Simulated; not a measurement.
# RbNi: one candidate of a structure search, part 2 of 2

Where does this trial cell of RbNi go when cell and atoms are let free?

DFT PBE, scalar-relativistic, plane waves, PAW. The steps go on from the part before.

### 4 Full relaxation

The end of the coarse run is made exact in the group found at a tolerance of 0.06 Å and reduced to its primitive cell.

input.yaml reads:

```yaml
crystal:
  lattice:
    - [0.0, 3.9524933406, 3.9524933406]
    - [3.9524933406, 0.0, 3.9524933406]
    - [3.9524933406, 3.9524933406, 0.0]
  atoms:
    - { symbol: Rb, position: [0.0, 0.0, 0.0] }
    - { symbol: Ni, position: [0.25, 0.25, 0.25], spin: 1.14 }
basis:
  ecutwfc: 420
kpoints:
  mp_grid: { grid: [12, 12, 12] }
hamiltonian:
  xc: pbe
scf:
  occupations: { method: gaussian, width: 0.1 }
output:
  forces: true
  stress: true
  eigenvalues: true
  populations: true
magnetization:
  spin_polarized: true
relax:
  adjacent_minimum: "off"
  f_tol: 0.01
  max_steps: 80
  cell: { stress_tol: 0.05 }
```

Command:

```bash
$ dft run input.yaml --threads 1 --pin off --max-ram 2048MiB --backend cpu --events-out ev --progress --plain --runs-dir out
```

Log:

```text
Warning: RAYON_NUM_THREADS=1 ignored (pool sized by the plan → 1); use --threads N
Engine: dft, aarch64-unknown-linux-gnu
Pseudopotentials: kind: paw
Pseudopotential: Rb, paw, valence charge 9, recommended cutoff 420 eV (normal), Rb.paw
Pseudopotential: Ni, paw, valence charge 18, recommended cutoff 420 eV (normal), Ni.paw
Functional definition: PBE
  parameter kappa = 0.804
  parameter beta = 0.06672455060314922
  exchange = pbe_x(kappa = kappa, mu = beta*pi^2/3)
  correlation = pbe_c(beta = beta)
Crystal: 2 atoms, lattice volume = 123.493 Å³
Basis set: ecut = 420 eV, 2421 PW (Γ), exchange–correlation on 80×80×80 points (8 copies of the dense FFT grid, shifted against one another)
Bands: 19, of which v1, the nominal top of the filled ones, is band 14 counted from 1 (13 counted from 0)
Symmetry: 24 space group operations
Space group: F-43m (ITA 216), of the structure as read, at distance tolerance 5.0e-5 Å
Magnetic group: BNS 216.74 (UNI 1576), of the structure as read, at distance tolerance 5.0e-5 Å
k-points: 72 of 1728 (time reversal used)
Non-local potential: Rb, projectors of the file, l = 0: 3, l = 1: 2, l = 2: 2
Non-local potential: Ni, projectors of the file, l = 0: 3, l = 1: 2, l = 2: 3, l = 3: 1
PAW form: soft (Blöchl's): semilocal exchange-correlation on the pseudo side does not see the compensation charge
PAW one-centre angular grid: Rb, 110 points (default); XC on 64 Gauss nodes
PAW one-centre angular grid: Ni, 590 points (default); XC on 64 Gauss nodes
Initial density: superposition of atomic densities (chi_scale 0.1, normalization cell, long waves kept (reshape's long-wave potential 0.00 eV rms))
Starting moments: Σ|m| = 1.14 μB on 1 of 2 sites
Initial wavefunctions: pseudopotential atomic-orbital guess
Functional: x = pbe(κ = 0.804, μ = 0.2195149727645171), c = pbe(β = 0.06672455060314922)
iter 1 solved again at ethr=1.30e-3 eV; its pass at ethr=3.10e-3 eV (dr2=3.52e-1 eV) is discarded
SCF iter   1: F=—  HF=-9103.085710 eV  |F-HF|=—  |Δ(HF+E_count)|=         —  Δρ=7.83e-3 (↑6.66e-3 ↓7.83e-3)  dr2=3.58e-1  dr2_m=1.13e-2  M=1.015 μB ∫|m|=1.299 μB  β_m=0.30  ethr=1.30e-3  ⟨swp⟩=1.0  Hψ=18089  notcnv=0
Mixer restart at iter 1: flushing history
preconditioner: auto → none  [metal: Δε(μ)=0.042 eV  Ē_g=7.496 eV  σ=0.100 eV  W_gap=0.23  n_scr=14 (ndim 8)  ℏωp=13.8 eV  f_vac=0.241  D(μ)=16.71/eV (n_scr^D=258)  sad-step TF]
SCF iter   2: F=—  HF=-9103.346576 eV  |F-HF|=—  |Δ(HF+E_count)|=   2.61e-1  Δρ=9.62e-3 (↑8.25e-3 ↓9.62e-3)  dr2=4.13e-1  dr2_m=2.23e-3  M=1.000 μB ∫|m|=1.185 μB  β_m=0.44  ethr=1.30e-3  ⟨swp⟩=2.3  Hψ=3086  notcnv=0
SCF iter   3: F=—  HF=-9103.875265 eV  |F-HF|=—  |Δ(HF+E_count)|=   5.29e-1  Δρ=4.82e-3 (↑2.27e-3 ↓4.82e-3)  dr2=4.30e-2  dr2_m=7.22e-3  M=1.000 μB ∫|m|=1.166 μB  β_m=0.57  ethr=1.30e-3  ⟨swp⟩=3.1  Hψ=6052  notcnv=0  defer=120
SCF iter   4: F=—  HF=-9104.231779 eV  |F-HF|=—  |Δ(HF+E_count)|=         —  Δρ=1.03e-2 (↑3.45e-3 ↓1.03e-2)  dr2=1.23e-1  dr2_m=1.88e-2  M=1.000 μB ∫|m|=1.093 μB  β_m=0.57  ethr=1.59e-4  ⟨swp⟩=2.0  Hψ=4715  notcnv=0  defer=132
Mixer restart at iter 4: flushing history
SCF iter   5: F=—  HF=-9104.404890 eV  |F-HF|=—  |Δ(HF+E_count)|=   1.73e-1  Δρ=1.08e-2 (↑1.08e-2 ↓1.01e-2)  dr2=3.30e-1  dr2_m=6.98e-3  M=1.000 μB ∫|m|=1.121 μB  β_m=0.36  ethr=1.59e-4  ⟨swp⟩=3.0  Hψ=6070  notcnv=0  defer=132
SCF iter   6: F=—  HF=-9104.298862 eV  |F-HF|=—  |Δ(HF+E_count)|=   1.06e-1  Δρ=5.01e-3 (↑3.41e-4 ↓5.01e-3)  dr2=8.00e-3  dr2_m=7.62e-3  M=1.000 μB ∫|m|=1.093 μB  β_m=0.26  ethr=1.59e-4  ⟨swp⟩=2.0  Hψ=6480  notcnv=0  defer=142
SCF iter   7: F=—  HF=-9104.317789 eV  |F-HF|=—  |Δ(HF+E_count)|=   1.89e-2  Δρ=1.71e-3 (↑9.61e-4 ↓1.71e-3)  dr2=7.92e-4  dr2_m=1.32e-3  M=1.000 μB ∫|m|=1.089 μB  β_m=0.43  ethr=2.96e-5  ⟨swp⟩=2.0  Hψ=3605  notcnv=0  defer=142
SCF iter   8: F=—  HF=-9104.320564 eV  |F-HF|=—  |Δ(HF+E_count)|=   2.77e-3  Δρ=4.01e-4 (↑2.57e-4 ↓4.01e-4)  dr2=1.10e-4  dr2_m=5.01e-5  M=1.000 μB ∫|m|=1.084 μB  β_m=0.72  ethr=2.93e-6  ⟨swp⟩=2.0  Hψ=4176  notcnv=0  defer=144
SCF iter   9: F=—  HF=-9104.320617 eV  |F-HF|=—  |Δ(HF+E_count)|=   5.28e-5  Δρ=1.06e-4 (↑4.44e-5 ↓1.06e-4)  dr2=7.63e-6  dr2_m=6.03e-6  M=1.000 μB ∫|m|=1.083 μB  β_m=0.84  ethr=4.08e-7  ⟨swp⟩=2.0  Hψ=3573  notcnv=0  defer=144
SCF iter  10: F=—  HF=-9104.320624 eV  |F-HF|=—  |Δ(HF+E_count)|=   6.78e-6  Δρ=2.14e-5 (↑2.14e-5 ↓1.75e-5)  dr2=1.47e-6  dr2_m=1.22e-7  M=1.000 μB ∫|m|=1.083 μB  β_m=0.77  ethr=2.83e-8  ⟨swp⟩=2.0  Hψ=3600  notcnv=0  defer=144
SCF iter  11: F=—  HF=-9104.320624 eV  |F-HF|=—  |Δ(HF+E_count)|=   9.50e-8  Δρ=7.49e-6 (↑7.49e-6 ↓4.18e-6)  dr2=1.31e-7  dr2_m=1.03e-8  M=1.000 μB ∫|m|=1.083 μB  β_m=0.84  ethr=5.46e-9  ⟨swp⟩=2.2  Hψ=3525  notcnv=0  defer=144
SCF iter  12: F=-9104.320624 eV  HF=-9104.320624 eV  |F-HF|=6.51e-9  |Δ(HF+E_count)|=   1.81e-8  Δρ=3.74e-6 (↑2.08e-6 ↓3.74e-6)  dr2=1.36e-8  dr2_m=3.70e-9  M=1.000 μB ∫|m|=1.083 μB  ethr=3.70e-10  ⟨swp⟩=8.5  Hψ=11996  notcnv=0
SCF 1 converged in 12 iterations: F = -9104.320624 eV  dr2 = 1.36e-8
relax step   1: F+E_penalty+E_count = -9104.32062362 eV  Δ(F+E_penalty+E_count) = +0.000e0 eV  max|allowed force component| = 1.989e-16 eV/Å  Δτ_max = 0.0000 Å  P = +0.153 GPa  Ω = 123.493 Å³  (12 SCF iters, dr2 threshold 1.00e-7 eV, accepted)
Crystal: 2 atoms, lattice volume = 124.316 Å³
Initial density: handed on by an earlier stage of this run
Starting moments: Σ|m| = 1.14 μB on 1 of 2 sites; this step starts from the density that it was given
Initial wavefunctions: those handed on with the density
iter 1 solved again at ethr=1.28e-7 eV; its pass at ethr=3.10e-3 eV (dr2=3.44e-5 eV) is discarded
SCF iter   1: F=—  HF=-9104.321296 eV  |F-HF|=—  |Δ(HF+E_count)|=         —  Δρ=9.13e-5 (↑7.41e-5 ↓9.13e-5)  dr2=2.69e-5  dr2_m=1.49e-6  M=1.000 μB ∫|m|=1.083 μB  β_m=0.65  ethr=1.28e-7  ⟨swp⟩=2.1  Hψ=15897  notcnv=0
preconditioner: auto → none  [insulator: Δε(μ)=1.185 eV  Ē_g=7.920 eV  σ=0.100 eV  W_gap=0.54  n_scr=14 (ndim 8)  ℏωp=13.7 eV  f_vac=0.369  D(μ)=14.67/eV (n_scr^D=180)  ε∞_Penn≈4.0]
SCF iter   2: F=—  HF=-9104.321315 eV  |F-HF|=—  |Δ(HF+E_count)|=   1.91e-5  Δρ=1.44e-4 (↑1.44e-4 ↓1.38e-4)  dr2=6.13e-5  dr2_m=2.54e-7  M=1.000 μB ∫|m|=1.083 μB  β_m=0.27  ethr=9.95e-8  ⟨swp⟩=2.0  Hψ=4673  notcnv=0  recentre
SCF iter   3: F=—  HF=-9104.321299 eV  |F-HF|=—  |Δ(HF+E_count)|=   1.53e-5  Δρ=3.86e-5 (↑2.47e-5 ↓3.86e-5)  dr2=3.29e-6  dr2_m=5.05e-7  M=1.000 μB ∫|m|=1.083 μB  β_m=0.43  ethr=9.95e-8  ⟨swp⟩=2.0  Hψ=4309  notcnv=0
SCF iter   4: F=—  HF=-9104.321304 eV  |F-HF|=—  |Δ(HF+E_count)|=   4.36e-6  Δρ=8.51e-6 (↑6.00e-6 ↓8.51e-6)  dr2=1.81e-7  dr2_m=1.04e-8  M=1.000 μB ∫|m|=1.083 μB  β_m=0.63  ethr=1.22e-8  ⟨swp⟩=2.0  Hψ=3948  notcnv=0
SCF iter   5: F=—  HF=-9104.321304 eV  |F-HF|=—  |Δ(HF+E_count)|=   2.63e-7  Δρ=2.40e-6 (↑7.23e-7 ↓2.40e-6)  dr2=8.05e-9  dr2_m=1.16e-9  M=1.000 μB ∫|m|=1.083 μB  β_m=0.81  ethr=6.71e-10  ⟨swp⟩=2.5  Hψ=4138  notcnv=0
SCF iter   6: F=-9104.321304 eV  HF=-9104.321304 eV  |F-HF|=2.63e-9  |Δ(HF+E_count)|=   1.66e-8  Δρ=1.41e-6 (↑3.64e-7 ↓1.41e-6)  dr2=3.10e-9  dr2_m=3.32e-10  M=1.000 μB ∫|m|=1.083 μB  ethr=2.98e-11  ⟨swp⟩=2.0  Hψ=7887  notcnv=0
SCF 2 converged in 6 iterations: F = -9104.321304 eV  dr2 = 3.10e-9
relax step   2: F+E_penalty+E_count = -9104.32130400 eV  Δ(F+E_penalty+E_count) = -6.804e-4 eV  max|allowed force component| = 2.059e-16 eV/Å  Δτ_max = 0.0000 Å  P = +0.123 GPa  Ω = 124.316 Å³  energy of the carried Pulay correction = -2.837e-5 eV  (6 SCF iters, dr2 threshold 5.88e-8 eV, accepted)
Crystal: 2 atoms, lattice volume = 127.746 Å³
Basis set: ecut = 420 eV, 2445 PW (Γ), exchange–correlation on 80×80×80 points (8 copies of the dense FFT grid, shifted against one another)
iter 1 solved again at ethr=1.96e-6 eV; its pass at ethr=3.10e-3 eV (dr2=5.30e-4 eV) is discarded
SCF iter   1: F=—  HF=-9104.322379 eV  |F-HF|=—  |Δ(HF+E_count)|=         —  Δρ=3.73e-4 (↑2.97e-4 ↓3.73e-4)  dr2=4.50e-4  dr2_m=2.67e-5  M=1.000 μB ∫|m|=1.084 μB  β_m=0.65  ethr=1.96e-6  ⟨swp⟩=1.9  Hψ=17813  notcnv=0
preconditioner: auto → none  [insulator: Δε(μ)=1.160 eV  Ē_g=7.881 eV  σ=0.100 eV  W_gap=0.55  n_scr=14 (ndim 8)  ℏωp=13.5 eV  f_vac=0.376  D(μ)=14.74/eV (n_scr^D=180)  ε∞_Penn≈4.0]
SCF iter   2: F=—  HF=-9104.322708 eV  |F-HF|=—  |Δ(HF+E_count)|=   3.29e-4  Δρ=5.80e-4 (↑5.80e-4 ↓5.52e-4)  dr2=1.01e-3  dr2_m=4.56e-6  M=1.000 μB ∫|m|=1.083 μB  β_m=0.27  ethr=1.67e-6  ⟨swp⟩=2.0  Hψ=4675  notcnv=0  recentre
SCF iter   3: F=—  HF=-9104.322451 eV  |F-HF|=—  |Δ(HF+E_count)|=   2.56e-4  Δρ=1.62e-4 (↑9.99e-5 ↓1.62e-4)  dr2=5.75e-5  dr2_m=8.94e-6  M=1.000 μB ∫|m|=1.083 μB  β_m=0.43  ethr=1.67e-6  ⟨swp⟩=2.1  Hψ=4331  notcnv=0
SCF iter   4: F=—  HF=-9104.322528 eV  |F-HF|=—  |Δ(HF+E_count)|=   7.61e-5  Δρ=3.30e-5 (↑2.39e-5 ↓3.30e-5)  dr2=2.85e-6  dr2_m=1.72e-7  M=1.000 μB ∫|m|=1.083 μB  β_m=0.58  ethr=2.13e-7  ⟨swp⟩=2.0  Hψ=3915  notcnv=0
SCF iter   5: F=—  HF=-9104.322532 eV  |F-HF|=—  |Δ(HF+E_count)|=   4.28e-6  Δρ=1.26e-5 (↑6.44e-6 ↓1.26e-5)  dr2=3.12e-7  dr2_m=1.65e-8  M=1.000 μB ∫|m|=1.083 μB  β_m=0.65  ethr=1.06e-8  ⟨swp⟩=2.0  Hψ=3582  notcnv=0
SCF iter   6: F=—  HF=-9104.322532 eV  |F-HF|=—  |Δ(HF+E_count)|=   3.54e-7  Δρ=2.56e-6 (↑1.25e-6 ↓2.56e-6)  dr2=3.23e-9  dr2_m=3.81e-9  M=1.000 μB ∫|m|=1.083 μB  β_m=0.83  ethr=1.16e-9  ⟨swp⟩=2.0  Hψ=3600  notcnv=0
SCF iter   7: F=-9104.322532 eV  HF=-9104.322532 eV  |F-HF|=7.95e-10  |Δ(HF+E_count)|=   3.25e-8  Δρ=8.31e-7 (↑1.62e-7 ↓8.31e-7)  dr2=9.08e-10  dr2_m=1.53e-10  M=1.000 μB ∫|m|=1.083 μB  ethr=1.20e-11  ⟨swp⟩=2.1  Hψ=9583  notcnv=0
SCF 3 converged in 7 iterations: F = -9104.322532 eV  dr2 = 9.08e-10
relax step   3: F+E_penalty+E_count = -9104.32253217 eV  Δ(F+E_penalty+E_count) = -1.228e-3 eV  max|allowed force component| = 1.203e-16 eV/Å  Δτ_max = 0.0000 Å  P = +0.005 GPa  Ω = 127.746 Å³  energy of the carried Pulay correction = -1.447e-4 eV  (7 SCF iters, dr2 threshold 3.78e-8 eV, accepted)
Initial wavefunctions: pseudopotential atomic-orbital guess (no wavefunctions were taken with the density)
iter 1 solved again at ethr=2.13e-7 eV; its pass at ethr=3.10e-3 eV (dr2=5.74e-5 eV) is discarded
SCF iter   1: F=—  HF=-9104.308214 eV  |F-HF|=—  |Δ(HF+E_count)|=         —  Δρ=1.57e-4 (↑1.33e-4 ↓1.57e-4)  dr2=8.51e-6  dr2_m=3.14e-6  M=1.000 μB ∫|m|=1.082 μB  β_m=0.65  ethr=2.13e-7  ⟨swp⟩=3.8  Hψ=22750  notcnv=0
preconditioner: auto → none  [insulator: Δε(μ)=1.157 eV  Ē_g=7.882 eV  σ=0.100 eV  W_gap=0.55  n_scr=14 (ndim 8)  ℏωp=13.5 eV  f_vac=0.375  D(μ)=14.75/eV (n_scr^D=180)  ε∞_Penn≈4.0]
SCF iter   2: F=—  HF=-9104.319691 eV  |F-HF|=—  |Δ(HF+E_count)|=   1.15e-2  Δρ=6.94e-5 (↑6.94e-5 ↓6.93e-5)  dr2=8.02e-6  dr2_m=4.06e-7  M=1.000 μB ∫|m|=1.082 μB  β_m=0.39  ethr=3.15e-8  ⟨swp⟩=3.0  Hψ=4962  notcnv=0
SCF iter   3: F=—  HF=-9104.319623 eV  |F-HF|=—  |Δ(HF+E_count)|=   6.77e-5  Δρ=5.70e-5 (↑4.85e-5 ↓5.70e-5)  dr2=1.75e-6  dr2_m=3.97e-7  M=1.000 μB ∫|m|=1.082 μB  β_m=0.39  ethr=2.97e-8  ⟨swp⟩=2.0  Hψ=3591  notcnv=0
SCF iter   4: F=—  HF=-9104.321747 eV  |F-HF|=—  |Δ(HF+E_count)|=   2.12e-3  Δρ=3.11e-5 (↑2.59e-5 ↓3.11e-5)  dr2=6.73e-7  dr2_m=1.19e-7  M=1.000 μB ∫|m|=1.082 μB  β_m=0.47  ethr=6.49e-9  ⟨swp⟩=2.1  Hψ=4046  notcnv=0
SCF iter   5: F=—  HF=-9104.322490 eV  |F-HF|=—  |Δ(HF+E_count)|=   7.43e-4  Δρ=1.85e-5 (↑1.40e-5 ↓1.85e-5)  dr2=3.91e-7  dr2_m=4.05e-8  M=1.000 μB ∫|m|=1.082 μB  β_m=0.74  ethr=2.49e-9  ⟨swp⟩=2.1  Hψ=4029  notcnv=0
SCF iter   6: F=—  HF=-9104.322766 eV  |F-HF|=—  |Δ(HF+E_count)|=   2.76e-4  Δρ=4.27e-6 (↑3.41e-6 ↓4.27e-6)  dr2=1.22e-8  dr2_m=3.02e-9  M=1.000 μB ∫|m|=1.082 μB  β_m=0.73  ethr=1.45e-9  ⟨swp⟩=2.1  Hψ=4029  notcnv=0
SCF iter   7: F=—  HF=-9104.322785 eV  |F-HF|=—  |Δ(HF+E_count)|=   1.82e-5  Δρ=7.43e-7 (↑6.80e-7 ↓7.43e-7)  dr2=4.25e-10  dr2_m=1.39e-10  M=1.000 μB ∫|m|=1.082 μB  β_m=0.81  ethr=4.52e-11  ⟨swp⟩=2.1  Hψ=4044  notcnv=0
SCF iter   8: F=—  HF=-9104.322651 eV  |F-HF|=—  |Δ(HF+E_count)|=   1.34e-4  Δρ=1.42e-6 (↑9.50e-7 ↓1.42e-6)  dr2=1.35e-8  dr2_m=5.24e-10  M=1.000 μB ∫|m|=1.082 μB  β_m=0.81  ethr=1.58e-12  ⟨swp⟩=5.0  Hψ=6526  notcnv=0
SCF iter   9: F=—  HF=-9104.322651 eV  |F-HF|=—  |Δ(HF+E_count)|=   1.76e-7  Δρ=1.11e-6 (↑7.44e-7 ↓1.11e-6)  dr2=8.67e-9  dr2_m=3.25e-10  M=1.000 μB ∫|m|=1.082 μB  β_m=0.90  ethr=1.58e-12  ⟨swp⟩=2.1  Hψ=4047  notcnv=0
SCF iter  10: F=—  HF=-9104.322651 eV  |F-HF|=—  |Δ(HF+E_count)|=   2.74e-7  Δρ=7.91e-8 (↑5.63e-8 ↓7.91e-8)  dr2=5.32e-11  dr2_m=2.23e-12  M=1.000 μB ∫|m|=1.082 μB  β_m=0.95  ethr=1.58e-12  ⟨swp⟩=3.5  Hψ=5650  notcnv=0
SCF iter  11: F=-9104.322651 eV  HF=-9104.322651 eV  |F-HF|=4.18e-11  |Δ(HF+E_count)|=  9.57e-10  Δρ=3.78e-8 (↑3.40e-8 ↓3.78e-8)  dr2=5.36e-12  dr2_m=6.17e-14  M=1.000 μB ∫|m|=1.082 μB  ethr=1.00e-12  ⟨swp⟩=4.5  Hψ=12488  notcnv=0
the search or the solves at the SCF's close seem to have found levels that the self-consistency loop had missed (the run counts 1). By its estimate they hold under 1e-12 electrons; where the run keeps them, the occupations were computed again with them
SCF 4 converged in 11 iterations: F = -9104.322651 eV  dr2 = 5.36e-12
relax step   4: F+E_penalty+E_count = -9104.32265118 eV  Δ(F+E_penalty+E_count) = -1.190e-4 eV  max|allowed force component| = 1.110e-16 eV/Å  Δτ_max = 0.0000 Å  P = +0.003 GPa  Ω = 127.746 Å³  stress off target by 3.02e-3 GPa  SCF on the basis re-selected at this cell (its energy is not comparable with the rows above)  (11 SCF iters)
basis re-selected at this cell: Δ(F+E_penalty+E_count) = -1.190e-4 eV, ΔP = -0.002 GPa vs the last step (what re-selecting the basis moved, of the pressure what is left beyond the Pulay correction that the steps carried, after the strain that the cell walked since its last selection, with what the two solves' SCF thresholds leave and, on support functions, any second-order correction that the steps lacked; it is no measure of the basis error at this ecutwfc). This SCF's stress stands 3.02e-3 GPa from its target on what of the cell is left free (relax.cell.stress_tol is 5.00e-2 GPa) and its largest allowed force component is 1.11e-16 eV/Å (relax.f_tol is 1.00e-2 eV/Å): within both
SCF converged after 11 iterations
Magnetization: 1.0000 μB (14.0000 up, 13.0000 down)
Absolute magnetization: 1.0821 μB (∫|ρ↑−ρ↓|, with the PAW one-centre terms)
Spin contamination: 0.0078 ħ² per cell (⟨S²⟩ above its minimum at these occupations)
Per-site moments (μB) at R_I (Å): [(-0.004371577685141626, 1.4279972899982134), (1.0348957647857213, 1.4279972899982134)]
Free energy (F): -9104.322651 eV
Harris-Foulkes:  -9104.322651 eV  (|F-HF|=4.18e-11)
Internal energy: -9104.248928 eV  (E = F + TS)
E sigma→0 (E₀):  -9104.285789 eV
Entropy (-TS):   -0.073724 eV (-36.862 meV/atom)
Fermi energy:    1.368245 eV
--- Per-component energies (eV) ---
  E_band       = -675.640929
  E_kinetic    = 472.886199
  E_local      = -6897.439264  (includes V_loc(G=0)·N_el)
  E_nonlocal   = 820.446164
  E_hartree    = 2873.396408
  E_xc         = -210.344365
  E_vxc        = -239.221644  (∫ρ·V_xc dr)
  E_paw        = -4256.954588  (= ΣΔE_a)
  E_vpaw       = -579.105495  (= ΣTr[D̂ρ^β])
  E_aug_tail   = 0.000524  (compensation charges beyond the density's cutoff)
  E_ewald      = -1906.240006
  E_smearing   = -0.073724  (= −TS)
  E_closure    = 0.000000  (closes the sum)
  Σ components = -9104.322651   (vs F -9104.322651, Δ=0.00e0)
--- Forces (eV/Å), atoms counted from 1 ---
  atom   1  Rb    -0.00000000    -0.00000000     0.00000000
  atom   2  Ni     0.00000000     0.00000000    -0.00000000
  max |Σ_I F_I| component: 1.30e-16 eV/Å
--- Stress (GPa, compression-positive) ---
        0.003019       0.000000       0.000000
        0.000000       0.003019      -0.000000
        0.000000      -0.000000       0.003019
  P = ⅓ Tr σ = 0.0030 GPa (0.030 kbar)
--- Band table (eV; the first three rows and the last of 144) ---
  k-point 0 ↑: bands = ["-101.2089", "-61.6276", "-61.6276", "-61.6276", "-26.2512", "-10.3415", "-10.3415", "-10.3415", "-0.6533", "0.1486", "0.1486", "0.1486", "0.4951", "0.4951", "4.5253", "4.5253", "4.5253", "5.9325", "7.0001"]
  k-point 1 ↑: bands = ["-101.2090", "-61.6276", "-61.6276", "-61.6276", "-26.2512", "-10.3439", "-10.3418", "-10.3418", "-0.6071", "0.1473", "0.1485", "0.1485", "0.4955", "0.4955", "4.2822", "4.5400", "4.5400", "6.2111", "6.9147"]
  k-point 2 ↑: bands = ["-101.2090", "-61.6276", "-61.6276", "-61.6276", "-26.2511", "-10.3503", "-10.3427", "-10.3427", "-0.4745", "0.1441", "0.1483", "0.1483", "0.4965", "0.4965", "3.8245", "4.5755", "4.5755", "6.6827", "6.7689"]
  k-point 71 ↓: bands = ["-100.0802", "-60.5221", "-60.5221", "-60.5221", "-26.2524", "-10.3720", "-10.3655", "-10.3577", "0.7816", "1.0033", "1.0496", "1.2891", "1.3195", "1.3601", "3.2716", "3.4081", "4.0398", "5.7380", "7.2545"]
--- Relaxed structure (3 steps of the walk, 3 accepted, 1 SCFs on fresh bases) ---
  F+E_penalty+E_count = -9104.32265118 eV   max|allowed force component| = 1.110e-16 eV/Å   (the final SCF, on the basis selected at the relaxed cell)
  cell:  # Å, volume = 127.7463 Å³
    - [-3.681406293767063e-33, 3.997355732278907, 3.997355732278907]
    - [3.997355732278907, 2.4330401457076445e-33, 3.997355732278907]
    - [3.997355732278907, 3.997355732278907, -5.706816676843061e-33]
  atoms:
    - { symbol: Rb, position: [3.634219279850223e-33, -3.699188563065423e-33, -2.9276783248849287e-33] }
    - { symbol: Ni, position: [0.25, 0.25, 0.25] }
--- Löwdin populations: 2 sites ---
  site symbol       q [e]    m [muB]
     0     Rb      8.4629    -0.0165
     1     Ni     18.3882     1.0457
  spilling = 0.005515 (of n_electrons = 27.000000)
```

It took 2.7 min on 1 thread of Arm Neoverse V1, shared host; peak memory 0.65 GiB.

Step by step:

| step | energy from step 1 (eV/cell) | largest force component (eV/Å) | pressure (GPa) | volume (Å³) |
| --- | --- | --- | --- | --- |
| 1 | 0.0000 | 0.0000 | 0.15 | 123.49 |
| 2 | -0.0007 | 0.0000 | 0.12 | 124.32 |
| 3 | -0.0019 | 0.0000 | 0.01 | 127.75 |
| 4 | -0.0020 | 0.0000 | 0.00 | 127.75 |

Step 1 is the start. Step 4 repeats the geometry before it on a plane-wave basis chosen anew for that cell, so its energy need not be comparable with the rows above.

Lengths and angles in the start's conventional setting:

|  | before | after | change |
| --- | --- | --- | --- |
| a (Å) | 7.905 | 7.995 | +1.1 % |
| b (Å) | 7.905 | 7.995 | +1.1 % |
| c (Å) | 7.905 | 7.995 | +1.1 % |
| volume (Å³/atom) | 61.75 | 63.87 | +3.4 % |
| shortest distance (Å) | 3.423 | 3.462 | +1.1 % |
| space group (0.01 Å) | F-43m | F-43m | same |

Forces and stress were held to the start's 24 operations: a distortion of lower symmetry was not tested.

Site by site:

| atom | moment in the atom's sphere (μB) | Löwdin electrons |
| --- | --- | --- |
| Rb1 | 0.00 | 8.46 |
| Ni2 | 1.03 | 18.39 |

### 5 Outcome

The summary covers parts 1 to 2. Changes of volume or cell count from the first structure of part 1.

```
                              quantity                                                                      value
symmetry at the end (tolerance 0.05 Å)                                                space group F-43m (No. 216)
                     conventional cell  a = 7.995 Å, b = 7.995 Å, c = 7.995 Å, α = 90.00°, β = 90.00°, γ = 90.00°
                                volume                                                              63.87 Å³/atom
              energy over the elements                                                              +1.39 eV/atom
                       gap on the mesh                                                               none (metal)
                          total moment                                                               1.00 μB/cell
```

**Reading.** The space group F-43m (No. 216) is kept, and the volume per atom grows by 109.0 % from the first guess. The formation energy is positive, so the separate elements lie lower. No finished test with a distortion of lower symmetry is shown, so the end may be a saddle point. Other magnetic orders were not searched.
